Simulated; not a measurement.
# Ba3Sr (P-62m): single point with PBE

Aim: the single point of Ba3Sr with PBE.

Everything below comes from runs of the program. Logs are shortened: lines on timing, memory, paths and dates and some standing lists are left out, and cuts for length are marked.

**1. Starting point**

It takes space group P-62m (No. 189, hexagonal). Conventional cell: a = 6.138 Å, b = 6.138 Å, c = 10.018 Å, α = 90.00°, β = 90.00°, γ = 120.00°. Around Ba (site symmetry m2m) lie 6 Ba at 3.51 to 3.61 Å.

The cell was built by a generator and needn't be a form met in nature.

**2. Single point, PBE**

input.yaml

```yaml
crystal:
  lattice:
    - [6.13760953, 0.0, 0.0]
    - [-3.06880477, 5.31532577, 0.0]
    - [0.0, 0.0, 10.01829516]
  atoms:
    - { symbol: Ba, position: [0.66022407, 0.0, 0.0] }
    - { symbol: Ba, position: [0.0, 0.66022407, 0.0] }
    - { symbol: Ba, position: [0.33977593, 0.33977593, 0.0] }
    - { symbol: Sr, position: [0.0, 0.0, 0.5] }
kpoints:
  mp_grid: { grid: [4, 4, 2] }
scf:
  occupations: { method: fermi_dirac, width: 0.03 }
hamiltonian:
  xc: pbe
  pseudopotentials: { kind: all_electron, lapw: { basis_error: 0.002 } }
output:
  forces: true
  stress: true
  eigenvalues: true
```

Potentials or basis: all-electron LAPW, scalar-relativistic.

Run with:

```bash
$ dft run input.yaml --threads 2 --pin off --max-ram 6144MiB --backend cpu --events-out ev --progress --plain --runs-dir out
```

The program printed:

```text
Warning: RAYON_NUM_THREADS=2 ignored (pool sized by the plan → 2); use --threads N
LAPW: plane waves up to 5.459 Å⁻¹, error target 2.0e-3 eV per atom; small_component_spin mean_spin; Sr in spheres of 1.755 Å, 20 of its electrons in bands, Dirac shells []; Ba in spheres of 1.755 Å, 26 of its electrons in bands, Dirac shells [] (how accurate: hamiltonian.pseudopotentials.lapw.basis_error, Limitations)
Engine: dft, x86_64-unknown-linux-gnu
Pseudopotentials: kind: all_electron
Pseudopotential: Ba, LAPW, valence charge 26, lapw/all_electron/scalar/gaussian/Ba, Koelling and Harmon's equation, gaussian nucleus
Pseudopotential: Sr, LAPW, valence charge 20, lapw/all_electron/scalar/gaussian/Sr, Koelling and Harmon's equation, gaussian nucleus
Functional definition: PBE
  parameter kappa = 0.804
  parameter beta = 0.06672455060314922
  exchange = pbe_x(kappa = kappa, mu = beta*pi^2/3)
  correlation = pbe_c(beta = beta)
Crystal: 4 atoms, lattice volume = 326.831 Å³
Basis set: ecut = 113.5356273784957 eV, 917 PW (Γ), exchange–correlation at level 2
Bands: 59, of which v1, the nominal top of the filled ones, is band 49 counted from 1 (48 counted from 0)
Symmetry: 12 space group operations
Space group: P-62m (ITA 189), of the structure as read, at distance tolerance 6.9e-5 Å
k-points: 8 of 32 (time reversal used)
Non-local potential: Ba, projectors of the file, none
Non-local potential: Sr, projectors of the file, none
Initial density: superposition of atomic densities (chi_scale 0.1, normalization cell, long waves kept (reshape's long-wave potential 0.02 eV rms))
Initial wavefunctions: plane waves of lowest kinetic energy (no species holds an atomic orbital)
Functional: x = pbe(κ = 0.804, μ = 0.2195149727645171), c = pbe(β = 0.06672455060314922)
iter 1 solved again at ethr=3.01e-2 eV; its pass at ethr=1.00e-1 eV (dr2=2.95e1 eV) is discarded
[... 14 lines left out ...]
SCF iter  12: F=—  HF=-750631.762493 eV  |F-HF|=—  |Δ(HF+E_count)|=   6.57e-6  Δρ=9.20e-6  dr2=5.82e-7  ethr=2.36e-9  ⟨swp⟩=3.8  Hψ=1591  notcnv=0
SCF iter  13: F=-750631.762493 eV  HF=-750631.762493 eV  |F-HF|=7.28e-8  |Δ(HF+E_count)|=   5.37e-7  Δρ=3.15e-6  dr2=3.59e-8  ethr=5.94e-10  ⟨swp⟩=3.0  Hψ=1580  notcnv=0
SCF 1 converged in 13 iterations: F = -750631.762493 eV  dr2 = 3.59e-8
SCF converged after 13 iterations
Free energy (F): -750631.762493 eV
Harris-Foulkes:  -750631.762493 eV  (|F-HF|=7.28e-8)
Internal energy: -750631.707556 eV  (E = F + TS)
E sigma→0 (E₀):  -750631.735025 eV
Entropy (-TS):   -0.054937 eV (-13.734 meV/atom)
Fermi energy:    4.667797 eV
--- Per-component energies (eV) ---
  E_band       = -7106.807738
  E_kinetic    = 796717.619828
  E_xc         = -19042.049821
  E_electrostatic = -1528307.277563  (all electrons and nuclei)
  E_smearing   = -0.054937  (= −TS)
  E_closure    = 0.000000  (closes the sum)
  E_atoms      = -750628.690739  (free atoms, spherical and without spin; not in F)
  Σ components = -750631.762493   (vs F -750631.762493, Δ=0.00e0)
  Basis errors (estimates in eV, not in F): energy 9.3e-4 per atom: plane waves 8.9e-4 (5.5e-4 summed), levels above the bands 2.1e-32, relativity 8.7e-9, radial functions 3.2e-5, core shells 1.9e-6; eigenvalues (radial functions only) 2.3e-6; not estimated: angular momenta, meshes, grids; target (lapw.basis_error) 2.0e-3; muffin-tin radii Sr 1.755 Å, Ba 1.755 Å
--- Forces (eV/Å), atoms counted from 1 ---
  atom   1  Ba     0.27126937     0.00000000     0.00000000
  atom   2  Ba    -0.13563468     0.23492616     0.00000000
  atom   3  Ba    -0.13563468    -0.23492616     0.00000000
  atom   4  Sr     0.00000000    -0.00000000     0.00000000
  max |Σ_I F_I| component: 2.75e-17 eV/Å
--- Stress (GPa, compression-positive) ---
        2.665942       0.000000       0.000000
        0.000000       2.665942       0.000000
        0.000000       0.000000      -2.280551
  P = ⅓ Tr σ = 1.0171 GPa (10.171 kbar)
--- Band table (eV; the first three rows and the last of 8) ---
  k-point 0: bands = ["-170.9235", "-170.9235", "-170.9235", "-170.9192", "-170.9192", "-170.9192", "-170.9056", "-170.9056", "-170.9056", "-120.5321", "-120.5321", "-120.5318", "-120.5306", "-120.5306", "-79.6983", "-79.6983", "-79.6981", "-79.6970", "-79.6970", "-79.6969", "-79.6882", "-79.6881", "-79.6880", "-79.6880", "-79.6879", "-79.6879", "-79.6837", "-79.6836", "-79.6836", "-33.4170", "-24.1476", "-23.7045", "-23.7045", "-15.3394", "-15.3394", "-15.2870", "-9.9471", "-9.8060", "-9.8060", "-9.6619", "-9.4102", "-8.8973", "-8.8973", "-8.0971", "-8.0971", "2.6076", "3.6658", "4.7786", "5.3304", "5.4017", "5.4659", "5.4659", "5.6622", "6.2380", "6.2380", "6.5085", "6.7392", "6.7392", "6.8197"]
  k-point 1: bands = ["-170.9235", "-170.9235", "-170.9235", "-170.9192", "-170.9192", "-170.9192", "-170.9056", "-170.9056", "-170.9056", "-120.5321", "-120.5321", "-120.5318", "-120.5306", "-120.5306", "-79.6983", "-79.6983", "-79.6981", "-79.6970", "-79.6970", "-79.6969", "-79.6882", "-79.6880", "-79.6880", "-79.6880", "-79.6879", "-79.6879", "-79.6837", "-79.6836", "-79.6836", "-33.4170", "-24.1476", "-23.7045", "-23.7045", "-15.3394", "-15.3394", "-15.2870", "-9.9471", "-9.8060", "-9.8060", "-9.6619", "-9.4103", "-8.8972", "-8.8972", "-8.0971", "-8.0971", "2.9487", "3.1580", "4.5407", "5.3646", "5.3945", "5.4832", "5.4832", "6.0795", "6.3283", "6.3283", "6.4324", "6.4324", "6.7133", "6.9201"]
  k-point 2: bands = ["-170.9235", "-170.9235", "-170.9235", "-170.9192", "-170.9192", "-170.9192", "-170.9056", "-170.9056", "-170.9056", "-120.5321", "-120.5321", "-120.5318", "-120.5306", "-120.5306", "-79.6983", "-79.6983", "-79.6981", "-79.6971", "-79.6970", "-79.6969", "-79.6881", "-79.6880", "-79.6880", "-79.6880", "-79.6880", "-79.6879", "-79.6837", "-79.6836", "-79.6836", "-33.4170", "-24.0771", "-23.7568", "-23.7311", "-15.3400", "-15.3396", "-15.2870", "-10.2814", "-10.0299", "-9.3288", "-9.2153", "-9.0551", "-8.9581", "-8.9286", "-8.6055", "-8.2210", "3.0568", "4.3280", "4.6535", "4.7517", "4.8214", "4.9328", "5.5788", "5.6656", "5.7284", "6.2356", "6.2696", "6.4422", "6.4461", "6.5789"]
  k-point 7: bands = ["-170.9235", "-170.9235", "-170.9235", "-170.9192", "-170.9192", "-170.9192", "-170.9056", "-170.9056", "-170.9056", "-120.5321", "-120.5321", "-120.5318", "-120.5306", "-120.5306", "-79.6983", "-79.6982", "-79.6982", "-79.6971", "-79.6970", "-79.6969", "-79.6881", "-79.6880", "-79.6880", "-79.6880", "-79.6880", "-79.6880", "-79.6837", "-79.6836", "-79.6836", "-33.4170", "-23.9610", "-23.8177", "-23.7950", "-15.3405", "-15.3400", "-15.2869", "-10.1629", "-10.0730", "-9.3753", "-9.1941", "-9.0269", "-9.0056", "-8.7209", "-8.6360", "-8.3827", "3.9300", "4.0845", "4.1400", "4.2137", "4.5831", "4.6071", "5.0407", "5.6939", "5.7325", "5.7346", "5.8115", "6.0477", "6.8778", "6.8870"]
```

Wall time 26 s (2 threads of Intel Xeon at 2.50GHz (Skylake/Cascade Lake), shared host); peak memory 0.4 GiB.

Results:

```yaml
Free_energy: -750631.7625 eV
Pressure: 1.0 GPa
Largest_force: 0.271 eV/Å
Band_gap_on_the_k_mesh: none (metal or under the smearing width)
```

Forces in eV/Å, atoms in the order of the input:
```
Ba   0.271  0.000  0.000
Ba  -0.136  0.235  0.000
Ba  -0.136 -0.235  0.000
Sr   0.000  0.000  0.000
```

Stress tensor (GPa, compression positive):
```
 2.67  0.00  0.00
 0.00  2.67  0.00
 0.00  0.00 -2.28
```

Caveat: the k mesh is thin for a metal, which can move the energy by tens of meV per atom. The run has no spin-orbit coupling, so splittings on Ba are missing.
